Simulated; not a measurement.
# C₃HF₅O: reading failed and doubtful runs

3 inputs were typed for C₃HF₅O. Each is run as it stands; the log then has to tell whether the result can be used.

The runs use an electronic-structure code, Gaussian basis; the settings change from run to run.

## (1) The geometry

The structure was relaxed beforehand with PBE0-D4 in a triple-zeta def2 set.

SMILES `F[C@@H]1O[C@@]1(F)C(F)(F)F`, 10 atoms, charge 0, spin multiplicity 1.

Atoms are counted from 1 here; the program's logs count them from 0.

Bond lengths: F1–C2 1.334 Å, C2–O3 1.401 Å, C2–C4 1.454 Å, C2–H10 1.085 Å, O3–C4 1.386 Å, C4–F5 1.335 Å, C4–C6 1.519 Å, C6–F7 1.332 Å, C6–F8 1.329 Å, C6–F9 1.328 Å. Angles: F1–C2–O3 115.5°, F1–C2–C4 117.8°, F1–C2–H10 112.5°, O3–C2–C4 58.0°, O3–C2–H10 116.8°, C4–C2–H10 125.0°, C2–O3–C4 62.9°, C2–C4–O3 59.1°, C2–C4–F5 119.4°, C2–C4–C6 124.5°, O3–C4–F5 116.2°, O3–C4–C6 116.6°, F5–C4–C6 111.0°, C4–C6–F7 109.9°, C4–C6–F8 110.4°, C4–C6–F9 110.9°, F7–C6–F8 108.5°, F7–C6–F9 108.5° and more.

Geometry (Å):

```xyz
10

F    -1.92935    1.59890   -0.12966
C    -1.21943    0.56417    0.32432
O    -0.14759    0.88953    1.16609
C     0.16334    0.44873   -0.11041
F     0.66784    1.36227   -0.94267
C     0.92764   -0.86034   -0.21125
F     0.33695   -1.78977    0.53775
F     0.95239   -1.28607   -1.47009
F     2.17847   -0.71121    0.20958
H    -1.84706   -0.26720    0.62932
```

## (2) Input 1

in.yaml

```yaml
crystal:
  periodic: [false, false, false]
  atoms:
    - {symbol: F, position_ang: [-1.929353, 1.598898, -0.129656]}
    - {symbol: C, position_ang: [-1.219427, 0.564165, 0.324319]}
    - {symbol: O, position_ang: [-0.147592, 0.889528, 1.166093]}
    - {symbol: C, position_ang: [0.163335, 0.448729, -0.110414]}
    - {symbol: F, position_ang: [0.667844, 1.362270, -0.942670]}
    - {symbol: C, position_ang: [0.927639, -0.860344, -0.211247]}
    - {symbol: F, position_ang: [0.336951, -1.789773, 0.537753]}
    - {symbol: F, position_ang: [0.952388, -1.286067, -1.470086]}
    - {symbol: F, position_ang: [2.178470, -0.711206, 0.209583]}
    - {symbol: H, position_ang: [-1.847056, -0.267199, 0.629323]}
basis:
  gaussian: {orbitals: cc-pVTZ, nuclear_model: gaussian, point_charges: [{charge: 2.00, position_ang: [5.647, -0.595, 0.880]}]}
total_charge: -1
magnetization: {spin_polarized: true, initial_magnetization: 2}
hamiltonian: {xc: {name: revPBE0}, dispersion: d3bjatm}
output: {forces: true}
```

Command:

```sh
$ dft run in.yaml --threads 4 --pin off --events-out ev --progress --plain --max-ram 11315MiB
```

What it wrote:

```text
Error: a molecule whose nuclei and cores have a total charge of 72 cannot have a net charge of -1 together with 2 unpaired electrons
```

Wall time 0.05 s (4 threads of Intel Xeon 6975P-C, shared host).

What is wrong: Refused before any calculation. The number of unpaired electrons doesn't fit the electron count. To mend it, make charge and initial_magnetization agree: an even electron count takes an even number of unpaired electrons, and remove the point charge.

## (3) Input 2

in.yaml

```yaml
crystal:
  periodic: [false, false, false]
  atoms:
    - {symbol: F, position_ang: [-1.929353, 1.598898, -0.129656]}
    - {symbol: C, position_ang: [-1.219427, 0.564165, 0.324319]}
    - {symbol: O, position_ang: [-0.147592, 0.889528, 1.166093]}
    - {symbol: Xx, position_ang: [0.163335, 0.448729, -0.110414]}
    - {symbol: F, position_ang: [0.667844, 1.362270, -0.942670]}
    - {symbol: C, position_ang: [0.927639, -0.860344, -0.211247]}
    - {symbol: F, position_ang: [0.336951, -1.789773, 0.537753]}
    - {symbol: F, position_ang: [0.952388, -1.286067, -1.470086]}
    - {symbol: F, position_ang: [2.178470, -0.711206, 0.209583]}
    - {symbol: H, position_ang: [-1.847056, -0.267199, 0.629323]}
basis:
  gaussian: {orbitals: def2-mTZVPP, point_charges: [{charge: 0.50, position_ang: [4.742, 0.772, -0.318]}]}
hamiltonian: {xc: {name: wPBEh}}
accuracy: high
```

The command is unchanged.

What it wrote:

```text
Error: YAML parse error: error: line 7 column 16: `Xx` is not an element symbol (H … Og, case-exact)
 --> <input>:7:16
  |
5 |     - {symbol: C, position_ang: [-1.219427, 0.564165, 0.324319]}
6 |     - {symbol: O, position_ang: [-0.147592, 0.889528, 1.166093]}
7 |     - {symbol: Xx, position_ang: [0.163335, 0.448729, -0.110414]}
  |                ^ `Xx` is not an element symbol (H … Og, case-exact)
8 |     - {symbol: F, position_ang: [0.667844, 1.362270, -0.942670]}
9 |     - {symbol: C, position_ang: [0.927639, -0.860344, -0.211247]}
  |
```

Run time: 0.05 s. Hardware: 4 threads of Intel Xeon 6975P-C, shared host.

Diagnosis: Refused before any calculation. An element symbol is wrong. To mend it, correct the symbol, and remove the point charge.

## (4) Input 3

in.yaml

```yaml
crystal:
  periodic: [true, true, true]
  atoms:
    - {symbol: F, position_ang: [-2.411691, 1.998623, -0.162070]}
    - {symbol: C, position_ang: [-1.524283, 0.705206, 0.405399]}
    - {symbol: O, position_ang: [-0.184490, 1.111911, 1.457617]}
    - {symbol: C, position_ang: [0.204169, 0.560911, -0.138017]}
    - {symbol: F, position_ang: [0.834806, 1.702838, -1.178338]}
    - {symbol: C, position_ang: [1.159549, -1.075430, -0.264058]}
    - {symbol: F, position_ang: [0.421188, -2.237216, 0.672192]}
    - {symbol: F, position_ang: [1.190485, -1.607584, -1.837608]}
    - {symbol: F, position_ang: [2.723087, -0.889008, 0.261979]}
    - {symbol: H, position_ang: [-2.308820, -0.333999, 0.786654]}
basis:
  gaussian: {orbitals: STO-3G, point_charges: [{charge: 2.00, position_ang: [6.636, 0.515, 0.777]}]}
hamiltonian: {xc: {name: r2SCAN50}}
accuracy: high
```

Same command.

What it wrote:

```text
Error: YAML parse error: error: line 2 column 3: crystal: missing field `lattice` (a structure is typed as `lattice` and `atoms`, a molecule's as `atoms` in Å alone, or read from a run's directory, `checkpoint`)
 --> <input>:2:3
  |
1 | crystal:
2 |   periodic: [true, true, true]
  |   ^ crystal: missing field `lattice` (a structure is typed as `lattice` and `atoms`, a molecule's as `atoms` in Å alone, or read from a run's directory, `checkpoint`)
3 |   atoms:
4 |     - {symbol: F, position_ang: [-2.411691, 1.998623, -0.162070]}
  |
```

Wall time 0.05 s (4 threads of Intel Xeon 6975P-C, shared host).

Diagnosis: Refused before any calculation. The molecule is marked periodic without a cell. Its coordinates are also moved off the relaxed structure (shortest distance 1.36 Å, against 1.09 Å), and have to be restored too. Cure: set periodic to false, or give a lattice, and remove the point charge.

## (5) How the tries ended

```
input              level    ended                                                            cause    time
    1    revPBE0/cc-pVTZ  refused  the number of unpaired electrons doesn't fit the electron count  0.05 s
    2  wPBEh/def2-mTZVPP  refused                                       an element symbol is wrong  0.05 s
    3    r2SCAN50/STO-3G  refused                   the molecule is marked periodic without a cell  0.05 s
```

3 refused. A refusal costs next to no computing time.
